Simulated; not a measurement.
# Cd2Hg: the cost of one run

Program: an electronic-structure code. Level of theory: DFT PBE, scalar-relativistic, plane waves, PAW. These are calculated values, not measurements.

### Step 1. The structure to begin with

It takes space group I4/mmm (No. 139, tetragonal). Conventional cell: a = 4.018 Å, b = 4.018 Å, c = 8.582 Å, α = 90.00°, β = 90.00°, γ = 90.00°. Around Cd (site symmetry 4mm) lie 5 Cd at 2.85 to 3.19 Å and 5 Hg at 2.87 to 3.18 Å. Around Hg (site symmetry 4/mmm) lie 10 Cd at 2.87 to 3.18 Å.

Structure file:

```cif
data_structure
_symmetry_space_group_name_H-M 'I4/mmm'
_symmetry_Int_Tables_number 139
_cell_length_a 4.0180
_cell_length_b 4.0180
_cell_length_c 8.5817
_cell_angle_alpha 90.000
_cell_angle_beta 90.000
_cell_angle_gamma 90.000
_cell_volume 138.55
loop_
_atom_site_label
_atom_site_type_symbol
_atom_site_symmetry_multiplicity
_atom_site_Wyckoff_symbol
_atom_site_fract_x
_atom_site_fract_y
_atom_site_fract_z
_atom_site_occupancy
Cd1 Cd 4 e 0.00000 0.00000 0.33421 1
Hg1 Hg 2 a 0.00000 0.00000 0.00000 1
```

The structure comes from the Materials Project (structure only).

### Step 2. The base run

input.yaml

```yaml
crystal:
  lattice:
    - [4.0180484458, 0.0, 0.0]
    - [0.0, 4.0180484458, 0.0]
    - [-2.0090242229, -2.0090242229, 4.2908676825]
  atoms:
    - { symbol: Cd, position: [0.33421011, 0.33421011, 0.66842022] }
    - { symbol: Cd, position: [0.66578988, 0.66578988, 0.33157976] }
    - { symbol: Hg, position: [0.0, 0.0, 0.0] }
basis:
  ecutwfc: 420
  fft_grid_basis: typed
kpoints:
  mp_grid: { grid: [10, 10, 10] }
hamiltonian:
  xc: pbe
  pseudopotentials: { kind: paw }
scf:
  occupations: { method: gaussian, width: 0.05 }
output:
  forces: true
  stress: true
  eigenvalues: true
  bader: true
  write_density: true
  volumetric_format: npy
  elf: true
```

Run with:

```bash
$ dft run input.yaml --threads 1 --pin off --max-ram 2560MiB --backend cpu --events-out ev --progress --plain --runs-dir out
```

**Question.** How long does this run take on 1 thread of Arm Neoverse V1, shared host, and how much memory does it need?

About 31 s, with a peak of 0.44 GiB.
